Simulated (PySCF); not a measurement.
# GeO⁻: the SCF solver's settings

Do solver options change the result for GeO⁻, or only the number of cycles?

The runs use PySCF 2.14.0; method and basis as typed in the scripts.

4 further runs of the same task are left out: 4 that didn't finish.

### 1 Where the work starts

GeO⁻: 2 atoms, charge -1, spin multiplicity 2.

Bond lengths: Ge1–O2 1.860 Å.

### 2 The base run

Input file input.py:

```python
from pyscf import gto, scf
from pyscf.hessian import thermo

mol = gto.M(
    atom='Ge 0 0 0; O 0 0 1.86',
    basis='lanl2dz',
    ecp={'Ge': 'lanl2dz'},
    charge=-1,
    spin=1,
    verbose=4,
)
mf = scf.UHF(mol)
mf.kernel()
hess = mf.Hessian().kernel()
print('wavenumber (cm^-1) =', thermo.harmonic_analysis(mol, hess)['freq_wavenumber'].round(1))
mf.dip_moment()
print('orbital energies (hartree):', [e[max(0, n-3):n+3].round(4) for e, n in zip(mf.mo_energy, mol.nelec)])
```

Command:

```console
$ python input.py
```

Its log is not repeated here.

It gives: E(SCF) = -78.440641 Eh, ⟨S²⟩ = 0.760, wavenumbers 547 cm⁻¹.

The bond length is a typed value, not an optimised one, so the wavenumber is not that of the minimum. The dipole of an ion depends on the origin.

### 3 Smearing width 0.001 hartree

Run 1 changes smearing width: none → 0.001 hartree; step after the SCF: frequency → none.

Input file input.py:

```python
from pyscf import gto, scf

mol = gto.M(
    atom='Ge 0 0 0; O 0 0 1.86',
    basis='lanl2dz',
    ecp={'Ge': 'lanl2dz'},
    charge=-1,
    spin=1,
    verbose=4,
)
mf = scf.UHF(mol)
mf = scf.addons.smearing_(mf, sigma=0.001, method='fermi')
mf.kernel()
mf.dip_moment()
print('orbital energies (hartree):', [e[max(0, n-3):n+3].round(4) for e, n in zip(mf.mo_energy, mol.nelec)])
```

Command:

```console
$ python input.py
```

Standard output:

```text
PySCF version 2.14.0

[INPUT] verbose = 4
[INPUT] num. atoms = 2
[INPUT] num. electrons = 13
[INPUT] charge = -1
[INPUT] spin (= nelec alpha-beta = 2S) = 1
[INPUT] symmetry False subgroup None
[INPUT] Mole.unit = angstrom
[INPUT] Symbol           X                Y                Z      unit          X                Y                Z       unit  Magmom
[INPUT]  1 Ge     0.000000000000   0.000000000000   0.000000000000 AA    0.000000000000   0.000000000000   0.000000000000 Bohr   0.0
[INPUT]  2 O      0.000000000000   0.000000000000   1.860000000000 AA    0.000000000000   0.000000000000   3.514890591691 Bohr   0.0

nuclear repulsion = 9.10412405883871
number of shells = 9
number of NR pGTOs = 37
number of NR cGTOs = 17
basis = lanl2dz
ecp = {'Ge': 'lanl2dz'}

******** <class 'pyscf.scf.smearing.SmearingUHF'> ********
method = SmearingUHF
initial guess = minao
damping factor = 0
level_shift factor = 0
DIIS = <class 'pyscf.scf.diis.CDIIS'>
diis_start_cycle = 1
diis_space = 8
diis_damp = 0
SCF conv_tol = 1e-09
SCF conv_tol_grad = None
SCF max_cycles = 50
direct_scf = True
direct_scf_tol = 1e-13
number electrons alpha = 7  beta = 6
Set gradient conv threshold to 3.16228e-05
init E= -65.9641002973068
    sigma = 0.001  Optimized mu = 0.0917994462674  entropy = 2.24934057848
    Total E(T) = -78.0242451578568  Free energy = -78.0264944984353  E0 = -78.025369828146
cycle= 1 E= -78.0242451578568  delta_E= -12.1  |g|= 0.946  |ddm|= 2.05
    sigma = 0.001  Optimized mu = 0.266667376451  entropy = 2.24934057848
    Total E(T) = -76.8912818148819  Free energy = -76.8935311554604  E0 = -76.8924064851712
cycle= 2 E= -76.8912818148819  delta_E= 1.13  |g|= 2.12  |ddm|= 1.51
    sigma = 0.001  Optimized mu = 0.163041748933  entropy = 2.24934057848
    Total E(T) = -78.3089849206511  Free energy = -78.3112342612296  E0 = -78.3101095909404
cycle= 3 E= -78.3089849206511  delta_E= -1.42  |g|= 0.284  |ddm|= 1.19
    sigma = 0.001  Optimized mu = 0.184067721005  entropy = 2.24934057848
    Total E(T) = -78.3343266729981  Free energy = -78.3365760135765  E0 = -78.3354513432873
cycle= 4 E= -78.3343266729981  delta_E= -0.0253  |g|= 0.0591  |ddm|= 0.152
    sigma = 0.001  Optimized mu = 0.189445763002  entropy = 2.24934057847
    Total E(T) = -78.3357786251413  Free energy = -78.3380279657197  E0 = -78.3369032954305
cycle= 5 E= -78.3357786251413  delta_E= -0.00145  |g|= 0.0106  |ddm|= 0.0518
    sigma = 0.001  Optimized mu = 0.189235396672  entropy = 2.24934057184
    Total E(T) = -78.3359199518864  Free energy = -78.3381692924582  E0 = -78.3370446221723
cycle= 6 E= -78.3359199518864  delta_E= -0.000141  |g|= 0.00596  |ddm|= 0.0229
    sigma = 0.001  Optimized mu = 0.189350491414  entropy = 2.24929736513
    Total E(T) = -78.3359563033141  Free energy = -78.3382056006793  E0 = -78.3370809519967
cycle= 7 E= -78.3359563033141  delta_E= -3.64e-05  |g|= 0.00134  |ddm|= 0.0148
    sigma = 0.001  Optimized mu = 0.189336631986  entropy = 2.13548512797
    Total E(T) = -78.340463723478  Free energy = -78.342599208606  E0 = -78.341531466042
cycle= 8 E= -78.340463723478  delta_E= -0.00451  |g|= 0.0108  |ddm|= 0.176
    sigma = 0.001  Optimized mu = 0.189423592731  entropy = 2.24934035217
    Total E(T) = -78.3359554106012  Free energy = -78.3382047509534  E0 = -78.3370800807773
cycle= 9 E= -78.3359554106012  delta_E= 0.00451  |g|= 0.00022  |ddm|= 0.179
    sigma = 0.001  Optimized mu = 0.189423201662  entropy = 2.24934046881
    Total E(T) = -78.3359554267293  Free energy = -78.3382047671981  E0 = -78.3370800969637
cycle= 10 E= -78.3359554267293  delta_E= -1.61e-08  |g|= 2.29e-05  |ddm|= 0.000526
    sigma = 0.001  Optimized mu = 0.189421891727  entropy = 2.24934052038
    Total E(T) = -78.3359554247993  Free energy = -78.3382047653197  E0 = -78.3370800950595
cycle= 11 E= -78.3359554247993  delta_E= 1.93e-09  |g|= 7.87e-06  |ddm|= 5.42e-05
    sigma = 0.001  Optimized mu = 0.189422027303  entropy = 2.24934057439
    Total E(T) = -78.3359554226123  Free energy = -78.3382047631867  E0 = -78.3370800928995
cycle= 12 E= -78.3359554226123  delta_E= 2.19e-09  |g|= 2.14e-06  |ddm|= 9.52e-05
    sigma = 0.001  Optimized mu = 0.189421978552  entropy = 2.24934057784
    Total E(T) = -78.3359554224727  Free energy = -78.3382047630505  E0 = -78.3370800927616
cycle= 13 E= -78.3359554224727  delta_E= 1.4e-10  |g|= 8.55e-07  |ddm|= 4.11e-05
    sigma = 0.001  Optimized mu = 0.189421985626  entropy = 2.24933953731
    Total E(T) = -78.3359554646276  Free energy = -78.338204804165  E0 = -78.3370801343963
Extra cycle  E= -78.3359554646276  delta_E= -4.22e-08  |g|= 3.31e-05  |ddm|= 0.000535
converged SCF energy = -78.3359554646276  <S^2> = 4.4408921e-15  2S+1 = 1

WARN: System has nonzero charge -1; the dipole moment is origin-dependent.
Location of origin: [0. 0. 0.]

Dipole moment(X, Y, Z, Debye):  0.00000, -0.00000, -6.69638
orbital energies (hartree): [array([-0.1531, -0.1448,  0.1905,  0.1905,  0.3655,  0.6465]), array([-0.1531, -0.1531, -0.1448,  0.1905,  0.1905,  0.3655])]
```

It took 0.93 s on 1 thread, shared host.

Outcome: E(SCF) = -78.335955 Eh, 13 cycles, ⟨S²⟩ = 0.000.

Smearing with one chemical potential does not keep the typed spin. The bond length is a typed value, not an optimised one. The energy is that at the smeared occupations, without the entropy term. Smearing with one chemical potential need not keep the typed spin, and ⟨S²⟩ has no meaning at fractional occupations. Both spins end with the same levels: the smearing has lost the typed open shell.

### 4 Convergence threshold 1e-07 hartree

Run 2 changes convergence threshold: default → 1e-07 hartree.

Edit input.py of step 2 so:

```diff
@@ -12,2 +12,3 @@
 mf = scf.UHF(mol)
+mf.conv_tol = 1e-07
 mf.kernel()
```

Command:

```console
$ python input.py
```

Standard output:

```text
[... 20 set-up lines left out, the same as in an earlier log ...]
******** <class 'pyscf.scf.uhf.UHF'> ********
method = UHF
[... 7 set-up lines left out, the same as in an earlier log ...]
SCF conv_tol = 1e-07
[... 5 set-up lines left out, the same as in an earlier log ...]
Set gradient conv threshold to 0.000316228
init E= -65.9641002973068

[... the frontier-level lines of each cycle are left out ...]

cycle= 1 E= -78.1221328853585  delta_E= -12.2  |g|= 0.768  |ddm|= 2.17
cycle= 2 E= -77.4729942604018  delta_E= 0.649  |g|= 1.34  |ddm|= 1.53
cycle= 3 E= -78.4340516946482  delta_E= -0.961  |g|= 0.0877  |ddm|= 1.04
cycle= 4 E= -78.4403141314392  delta_E= -0.00626  |g|= 0.015  |ddm|= 0.12
cycle= 5 E= -78.4407926209304  delta_E= -0.000478  |g|= 0.00649  |ddm|= 0.0447
cycle= 6 E= -78.4409635222289  delta_E= -0.000171  |g|= 0.00473  |ddm|= 0.0224
cycle= 7 E= -78.4410279412546  delta_E= -6.44e-05  |g|= 0.00493  |ddm|= 0.00729
cycle= 8 E= -78.4407846352727  delta_E= 0.000243  |g|= 0.00366  |ddm|= 0.0319
cycle= 9 E= -78.4406265077217  delta_E= 0.000158  |g|= 0.00225  |ddm|= 0.0417
cycle= 10 E= -78.4406167575959  delta_E= 9.75e-06  |g|= 0.00142  |ddm|= 0.0223
cycle= 11 E= -78.440636366878  delta_E= -1.96e-05  |g|= 0.000662  |ddm|= 0.0117
cycle= 12 E= -78.440640365125  delta_E= -4e-06  |g|= 0.000311  |ddm|= 0.00636
cycle= 13 E= -78.4406408906517  delta_E= -5.26e-07  |g|= 0.000194  |ddm|= 0.00152
cycle= 14 E= -78.4406411900398  delta_E= -2.99e-07  |g|= 0.000105  |ddm|= 0.00181
cycle= 15 E= -78.4406412223481  delta_E= -3.23e-08  |g|= 4.03e-05  |ddm|= 0.000709
Extra cycle  E= -78.4406412239602  delta_E= -1.61e-09  |g|= 3.82e-05  |ddm|= 7.85e-05
converged SCF energy = -78.4406412239602  <S^2> = 0.76004452  2S+1 = 2.0100194
wavenumber (cm^-1) = [546.7]

WARN: System has nonzero charge -1; the dipole moment is origin-dependent.
Location of origin: [0. 0. 0.]

Dipole moment(X, Y, Z, Debye):  0.00000, -0.00000, -6.70403
orbital energies (hartree): [array([-0.1509, -0.1468, -0.0169,  0.2432,  0.3609,  0.6289]), array([-0.1299, -0.1233, -0.1152,  0.262 ,  0.2887,  0.3778])]
```

Wall time 2.3 s (1 thread, shared host).

This run: E(SCF) = -78.440641 Eh (no change), 15 cycles, ⟨S²⟩ = 0.760, wavenumbers 547 cm⁻¹.

### 5 Initial guess hcore

Run 3 changes initial guess: minao → hcore.

Edit input.py of step 2 so:

```diff
@@ -12,2 +12,3 @@
 mf = scf.UHF(mol)
+mf.init_guess = 'hcore'
 mf.kernel()
```

Command:

```console
$ python input.py
```

Standard output:

```text
[... 22 set-up lines left out, the same as in an earlier log ...]
initial guess = hcore
[... 13 set-up lines left out, the same as in an earlier log ...]
Initial guess from hcore.
[... the frontier-level lines of each cycle are left out ...]
[... 1 set-up line left out, the same as in an earlier log ...]
[... 1 set-up line left out, the same as in an earlier log ...]
init E= -68.7983101620862

cycle= 1 E= -64.2226362420726  delta_E= 4.58  |g|= 1.57  |ddm|= 9.38
cycle= 2 E= -69.1531763700535  delta_E= -4.93  |g|= 2.26  |ddm|=  8.3
cycle= 3 E= -74.9565178739618  delta_E= -5.8  |g|= 2.17  |ddm|= 4.87
cycle= 4 E= -75.2932714404237  delta_E= -0.337  |g|= 2.09  |ddm|= 0.233
cycle= 5 E= -76.4481538566531  delta_E= -1.15  |g|= 1.75  |ddm|= 0.793
cycle= 6 E= -76.6673374471248  delta_E= -0.219  |g|= 1.67  |ddm|= 0.193
cycle= 7 E= -76.7478484366625  delta_E= -0.0805  |g|= 1.64  |ddm|= 0.0941
cycle= 8 E= -76.9062387655505  delta_E= -0.158  |g|= 1.57  |ddm|= 0.164
cycle= 9 E= -77.3841506522239  delta_E= -0.478  |g|= 1.35  |ddm|= 0.398
cycle= 10 E= -78.3698867427056  delta_E= -0.986  |g|= 0.393  |ddm|= 1.41
cycle= 11 E= -78.4360730984278  delta_E= -0.0662  |g|= 0.0894  |ddm|= 0.302
cycle= 12 E= -78.44157681623  delta_E= -0.0055  |g|= 0.0137  |ddm|= 0.135
cycle= 13 E= -78.4422519064016  delta_E= -0.000675  |g|= 0.0109  |ddm|= 0.0451
cycle= 14 E= -78.4425468003173  delta_E= -0.000295  |g|= 0.0117  |ddm|= 0.015
cycle= 15 E= -78.4410220682461  delta_E= 0.00152  |g|= 0.00679  |ddm|= 0.102
cycle= 16 E= -78.4406541333403  delta_E= 0.000368  |g|= 0.0034  |ddm|= 0.0663
cycle= 17 E= -78.440625008615  delta_E= 2.91e-05  |g|= 0.00247  |ddm|= 0.0309
cycle= 18 E= -78.4406400173079  delta_E= -1.5e-05  |g|= 0.00119  |ddm|= 0.0116
cycle= 19 E= -78.4406409415436  delta_E= -9.24e-07  |g|= 0.000255  |ddm|= 0.00851
cycle= 20 E= -78.4406411166838  delta_E= -1.75e-07  |g|= 0.000184  |ddm|= 0.00077
cycle= 21 E= -78.4406411679997  delta_E= -5.13e-08  |g|= 0.000139  |ddm|= 0.000935
cycle= 22 E= -78.4406412071069  delta_E= -3.91e-08  |g|= 5e-05  |ddm|= 0.00069
cycle= 23 E= -78.4406412246254  delta_E= -1.75e-08  |g|= 2.59e-05  |ddm|= 0.000514
cycle= 24 E= -78.4406412251346  delta_E= -5.09e-10  |g|= 4.95e-06  |ddm|= 9.33e-05
Extra cycle  E= -78.4406412251447  delta_E= -1.01e-11  |g|= 4.71e-06  |ddm|= 8.07e-06
converged SCF energy = -78.4406412251447  <S^2> = 0.76001522  2S+1 = 2.0099903
wavenumber (cm^-1) = [546.7]

WARN: System has nonzero charge -1; the dipole moment is origin-dependent.
Location of origin: [0. 0. 0.]

Dipole moment(X, Y, Z, Debye):  0.00000,  0.00000, -6.70442
orbital energies (hartree): [array([-0.1509, -0.1468, -0.0169,  0.2432,  0.3609,  0.6289]), array([-0.1299, -0.1233, -0.1152,  0.262 ,  0.2887,  0.3778])]
```

It took 2.3 s on 1 thread, shared host.

Result: E(SCF) = -78.440641 Eh (no change), 24 cycles, ⟨S²⟩ = 0.760, wavenumbers 547 cm⁻¹.

### 6 Second-order solver on

Run 4 changes second-order solver: off → on.

Edit input.py of step 2 so:

```diff
@@ -12,2 +12,3 @@
 mf = scf.UHF(mol)
+mf = mf.newton()
 mf.kernel()
```

Command:

```console
$ python input.py
```

Standard output:

```text
[... 20 set-up lines left out, the same as in an earlier log ...]
******** <class 'pyscf.soscf.newton_ah.SecondOrderUHF'> ********
method = SecondOrderUHF
[... 13 set-up lines left out, the same as in an earlier log ...]
******** <class 'pyscf.scf.uhf.UHF'> Newton solver flags ********
SCF tol = 1e-09
conv_tol_grad = None
max. SCF cycles = 50
[... 2 set-up lines left out, the same as in an earlier log ...]
max_cycle_inner = 12
max_stepsize = 0.05
ah_start_tol = 1e+09
ah_level_shift = 0
ah_conv_tol = 1e-12
ah_lindep = 1e-14
ah_start_cycle = 1
ah_max_cycle = 40
ah_grad_trust_region = 2.5
kf_interval = 4
kf_trust_region = 5
canonicalization = True
Set conv_tol_grad to 3.16228e-05
[... 1 set-up line left out, the same as in an earlier log ...]
[... the frontier-level lines of each cycle are left out ...]
[... 1 set-up line left out, the same as in an earlier log ...]
[... 1 set-up line left out, the same as in an earlier log ...]
[... 1 set-up line left out, the same as in an earlier log ...]
Initial guess E= -78.1221328853585  |g|= 0.768358
macro= 0  E= -78.4078380796893  delta_E= -0.285705  |g|= 0.660291  2 KF 14 JK
macro= 1  E= -78.4477516262199  delta_E= -0.0399135  |g|= 0.406819  3 KF 16 JK
macro= 2  E= -78.4702991028222  delta_E= -0.0225475  |g|= 0.0320437  3 KF 9 JK
macro= 3  E= -78.4703084325122  delta_E= -9.32969e-06  |g|= 1.70111e-05  3 KF 10 JK
macro= 4  E= -78.4703084325122  delta_E= 0  |g|= 8.05122e-06  1 KF 2 JK
Canonicalize SCF orbitals
macro X = 5  E=-78.4703084325122  |g|= 8.05122e-06  total 13 KF 57 JK
converged SCF energy = -78.4703084325122  <S^2> = 1.5417641  2S+1 = 2.6771358
wavenumber (cm^-1) = [487.3]

WARN: System has nonzero charge -1; the dipole moment is origin-dependent.
Location of origin: [0. 0. 0.]

Dipole moment(X, Y, Z, Debye):  0.00000,  0.00000, -3.90115
orbital energies (hartree): [array([-0.1809, -0.062 , -0.0186,  0.3473,  0.3607,  0.6348]), array([-0.3385, -0.2579, -0.1494,  0.2916,  0.3018,  0.374 ])]
```

Wall time 2.2 s (1 thread, shared host).

Result: E(SCF) = -78.470308 Eh (-0.8073 eV from the base), 5 macro-iterations, ⟨S²⟩ = 1.542, wavenumbers 487 cm⁻¹.

⟨S²⟩ = 1.54 against 0.75 for a pure state: the determinant is spin-contaminated.

### 7 All runs together

| run | E(SCF) (hartree) | from base (eV) | cycles | gap, α spin (eV) | after the SCF |
| --- | --- | --- | --- | --- | --- |
| base | -78.440641 | 0 | 17 | 7.08 | highest mode 547 cm⁻¹ |
| smearing width 0.001 hartree | -78.335955 | not comparable | 13 | n/a | n/a |
| convergence threshold 1e-07 hartree | -78.440641 | 0.0000 | 15 | 7.08 | highest mode 547 cm⁻¹ |
| initial guess hcore | -78.440641 | 0.0000 | 24 | 7.08 | highest mode 547 cm⁻¹ |
| second-order solver on | -78.470308 | -0.8073 | 5 macro | 9.96 | highest mode 487 cm⁻¹ |

Wall time on 1 thread, shared host, start-up included: base 2.4 s; smearing width 0.001 hartree 0.93 s; convergence threshold 1e-07 hartree 2.3 s; initial guess hcore 2.3 s; second-order solver on 2.2 s.

Distance from each run's final energy (log10 hartree) by cycle:

| run | cycle 1 | cycle 2 | cycle 3 | cycle 5 | cycle 8 | cycle 12 |
| --- | --- | --- | --- | --- | --- | --- |
| base | -0.5 | 0.0 | -2.2 | -3.8 | -3.8 | -6.1 |
| smearing width 0.001 hartree | -0.5 | 0.2 | -1.6 | -3.8 | -2.3 | -7.4 |
| convergence threshold 1e-07 hartree | -0.5 | 0.0 | -2.2 | -3.8 | -3.8 | -6.1 |
| initial guess hcore | 1.2 | 1.0 | 0.5 | 0.3 | 0.2 | -3.0 |
| second-order solver on | -1.2 | -1.6 | -5.0 | < -11 | done | done |

In words: No change of the SCF energy comes from convergence threshold 1e-07 hartree or initial guess hcore. With second-order solver on the SCF ends in another solution, 0.81 eV lower: the path to self-consistency decides the state here. The base needs 17 cycles and the run with initial guess hcore needs 24.
